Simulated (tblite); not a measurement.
# GFN2-xTB run of C2H4BFS (SMILES FCC1BS1)

Aim: the energy change on altering one bond length of C2H4BFS at GFN2-xTB, from 2 runs. 

Program for the calculation: tblite 0.8.0.

30 further runs of the same task are left out: 30 set aside as unsound or not needed.

### Step 1. The system as given

The species is C2H4BFS (9 atoms), meant as a singlet with charge 0. SMILES: `FCC1BS1`. Geometry: optimised at GFN2-xTB. This is one conformer, not always the lowest.

Bond lengths: F1–C2 1.376 Å, C2–C3 1.506 Å, C3–B4 1.543 Å, C3–S5 1.860 Å, B4–S5 1.720 Å, C2–H6 1.098 Å, C2–H7 1.095 Å, C3–H8 1.087 Å, B4–H9 1.151 Å. Some angles: F1–C2–C3 111.4°, C2–C3–B4 123.8°, C2–C3–S5 116.6°, B4–C3–S5 59.9°, C3–B4–S5 69.3°, C3–S5–B4 50.9°, F1–C2–H6 106.2°, F1–C2–H7 106.8°, C3–C2–H6 110.2°, C3–C2–H7 112.0°.

### Step 2. Vibrational wavenumbers at GFN2-xTB

start.xyz

```xyz
9

F      1.381912    -0.201659    -1.704550
C      0.836597     0.419224    -0.604737
C     -0.452749    -0.236622    -0.185901
B     -1.038006    -0.147613     1.238796
S     -0.312746    -1.684560     0.973275
H      0.654081     1.460582    -0.900716
H      1.592268     0.382927     0.187055
H     -1.078258    -0.464348    -1.044861
H     -1.583090     0.472058     2.041628
```

run.py

```python
# GFN2-xTB harmonic vibrations
import json
import numpy as np
from tblite.interface import Calculator
from tblite.interface import symbols_to_numbers
from ase.data import atomic_masses

symbols = list(map(str, np.loadtxt("start.xyz", skiprows=2, usecols=0, dtype=str, ndmin=1)))
numbers = np.array(symbols_to_numbers(symbols))
positions = np.loadtxt("start.xyz", skiprows=2, usecols=(1, 2, 3), ndmin=2) / 0.529177210903

calc = Calculator("GFN2-xTB", numbers, positions, charge=0, uhf=0)
calc.set("verbosity", 0)
calc.set("accuracy", 0.01)
res = calc.singlepoint()
h = 0.005  # bohr
n = positions.size
H, D = np.zeros((n, n)), np.zeros((n, 3))
for a in range(n):
    g, d = [], []
    for sign in (1, -1):
        x = positions.ravel().copy()
        x[a] += sign * h
        calc.update(x.reshape(-1, 3))
        y = calc.singlepoint()
        g.append(y.get('gradient').ravel())
        d.append(y.get('dipole'))
    H[a], D[a] = (g[0] - g[1]) / (2 * h), (d[0] - d[1]) / (2 * h)
mass = np.repeat(atomic_masses[numbers], 3)
H = (H + H.T) / 2 / np.sqrt(np.outer(mass, mass))
# project out translations and rotations
com = positions - atomic_masses[numbers] @ positions / atomic_masses[numbers].sum()
T = [np.tile(v, len(numbers)) for v in np.eye(3)] + [np.cross(com, v).ravel() for v in np.eye(3)]
U, sv, _ = np.linalg.svd((np.array(T) * np.sqrt(mass)).T)
Q = U[:, (sv > 1e-3 * sv.max()).sum():]
w, V = np.linalg.eigh(Q.T @ H @ Q)
freq = np.sign(w) * np.sqrt(np.abs(w)) * 5140.487
inten = (((Q @ V).T / np.sqrt(mass)) @ D) ** 2
inten = inten.sum(axis=1) * 974.88
print(f"E = {res.get('energy'):.8f} Eh, max gradient {np.abs(res.get('gradient')).max():.2e} Eh/bohr")
print("mode   frequency/cm^-1   IR/(km/mol)")
for i, (v, s) in enumerate(zip(freq, inten), 1):
    print(f"{i:4d} {v:14.2f} {s:14.3f}")
zpe = freq[freq > 0].sum() / 2 / 219474.63
print(f"imaginary modes: {(freq < -10).sum()}, zero-point energy {zpe:.6f} Eh = {zpe * 2625.4996:.4f} kJ/mol")
out = {k: np.asarray(res.get(k)).tolist() for k in ("energy", "gradient", "charges", "dipole", "orbital-energies", "orbital-occupations")}
out.update(symbols=symbols, positions=(positions * 0.529177210903).tolist(), frequencies=freq.tolist(), intensities=inten.tolist(), zpe=zpe)
json.dump(out, open("results.json", "w"))
```

The run is started by

```console
$ python run.py
```

What it wrote:

```text
E = -15.51654985 Eh, max gradient 2.32e-05 Eh/bohr
mode   frequency/cm^-1   IR/(km/mol)
   1          80.51          3.655
   2         205.54          1.541
   3         317.30          4.527
   4         434.39         11.001
   5         578.76         31.137
   6         595.44         23.282
   7         717.18         13.798
   8         869.68         57.381
   9         937.77         18.944
  10         964.61          5.529
  11        1002.73         62.138
  12        1036.56         29.120
  13        1173.95          7.956
  14        1201.98         11.137
  15        1268.91         17.358
  16        1330.38         15.866
  17        1430.93          1.950
  18        2806.44         61.311
  19        2912.77         29.256
  20        2948.00         22.344
  21        3004.73         11.489
imaginary modes: 0, zero-point energy 0.058819 Eh = 154.4294 kJ/mol
```

It took 0.8 s on 1 thread of Intel Xeon at 2.50GHz (Skylake/Cascade Lake), shared host.

### Step 3. The distorted shape: energy and gradient at GFN2-xTB

calc.py

```python
import json
import numpy as np
from ase import Atoms
from ase.units import Bohr
from tblite.ase import TBLite
from ase.units import kJ, mol as mol_
from ase.units import Debye

system = Atoms(["F", "C", "C", "B", "S", "H", "H", "H", "H"], positions=Bohr * np.array([
    [2.885234, -1.955893, -2.773413],
    [1.857431, -0.780937, -0.694280],
    [-0.579636, -2.018330, 0.098593],
    [-1.687525, -1.852865, 2.789298],
    [-0.315981, -4.758414, 2.287406],
    [1.236977, 2.759983, -1.703040],
    [3.287235, -0.848854, 0.799965],
    [-1.759713, -2.451417, -1.524833],
    [-2.718012, -0.682860, 4.306880],
]))
start = system.get_positions()

system.calc = TBLite(method="GFN2-xTB", accuracy=0.1, spin_polarization=1.0)
print(f"Energy: {system.get_potential_energy() / (kJ / mol_):.6f} kJ/mol")
print(f"Dipole: {np.linalg.norm(system.get_dipole_moment()) / Debye:.4f} D")
print("Charges:", np.round(system.get_charges(), 4))
print("Forces (eV/angstrom):")
for a, F in zip(system, system.get_forces()):
    print(f"{a.symbol:<2} {F[0]:11.6f} {F[1]:11.6f} {F[2]:11.6f}")
json.dump(dict(energy=system.get_potential_energy(), forces=system.get_forces().tolist(), dipole=system.get_dipole_moment().tolist(), charges=system.get_charges().tolist(),
               symbols=system.get_chemical_symbols(), start=start.tolist(), final=system.positions.tolist()), open("results.json", "w"))
```

The run is started by

```console
$ python calc.py
```

What it wrote:

```text
------------------------------------------------------------
  cycle        total energy    energy error   density error
------------------------------------------------------------
      1     -15.26073639437  -1.5368955E+01   2.0086075E-01
      2     -15.31575848650  -5.5022092E-02   1.3401748E-01
      3     -15.34531363363  -2.9555147E-02   8.8383790E-02
      4     -15.40602348961  -6.0709856E-02   2.5484470E-02
      5     -15.40803231642  -2.0088268E-03   1.8102430E-02
      6     -15.40831547726  -2.8316084E-04   1.0518217E-02
      7     -15.40967840698  -1.3629297E-03   2.3987131E-03
      8     -15.40967632530   2.0816824E-06   1.0475845E-03
      9     -15.40968369994  -7.3746459E-06   3.9352204E-04
     10     -15.40968469058  -9.9063409E-07   1.8123757E-04
     11     -15.40968513980  -4.4921981E-07   3.8703366E-05
     12     -15.40968515013  -1.0327620E-08   1.5793951E-05
     13     -15.40968515256  -2.4352591E-09   3.8171578E-06
     14     -15.40968515280  -2.3490365E-10   1.9980399E-06
------------------------------------------------------------

 total:                                   0.016 sec
Energy: -40458.122802 kJ/mol
Dipole: 2.4316 D
Charges: [-0.2073  0.1231 -0.0594  0.2572 -0.1301 -0.066   0.0634  0.0623 -0.0433]
Forces (eV/angstrom):
F    -0.432865    0.917130    0.500086
C    -0.589315    0.468166   -0.607653
C     0.472330    1.065132   -0.660911
B    -0.032582   -0.011454    0.025927
S     0.138984   -0.034091    0.130265
H     0.543616   -3.053449    0.870146
H    -0.076074    0.662514   -0.246276
H    -0.020691    0.003567    0.002993
H    -0.003402   -0.017516   -0.014578
```

It took 0.41 s on 1 thread of Intel Xeon at 2.50GHz (Skylake/Cascade Lake), shared host.

### Step 4. Outcome

Level: GFN2-xTB.

```
                                                         quantity         value
                                        first shape: total energy  -15.51655 Eh
                                       first shape: dipole moment        3.10 D
                                         first shape: HOMO energy     -10.95 eV
                                         first shape: LUMO energy      -7.19 eV
                                       first shape: HOMO–LUMO gap       3.76 eV
                            first shape: largest force on an atom    0.002 eV/Å
                          first shape: lowest harmonic wavenumber       81 cm⁻¹
                         first shape: highest harmonic wavenumber     3005 cm⁻¹
                                   first shape: zero-point energy  154.4 kJ/mol
                                    distorted shape: total energy  -15.40969 Eh
                                   distorted shape: dipole moment        2.43 D
                        distorted shape: largest force on an atom    3.221 eV/Å
energy change with the C2–H6 bond stretched from 1.098 to 1.976 Å      2.908 eV
```

What this shows: With the C2–H6 bond stretched from 1.098 to 1.976 Å the energy rises by 2.91 eV (67 kcal/mol). All 21 modes (first shape) are real, so the shape is a minimum at this level. Mulliken charges (distorted shape) run from -0.21 on F1 to +0.26 on B4.
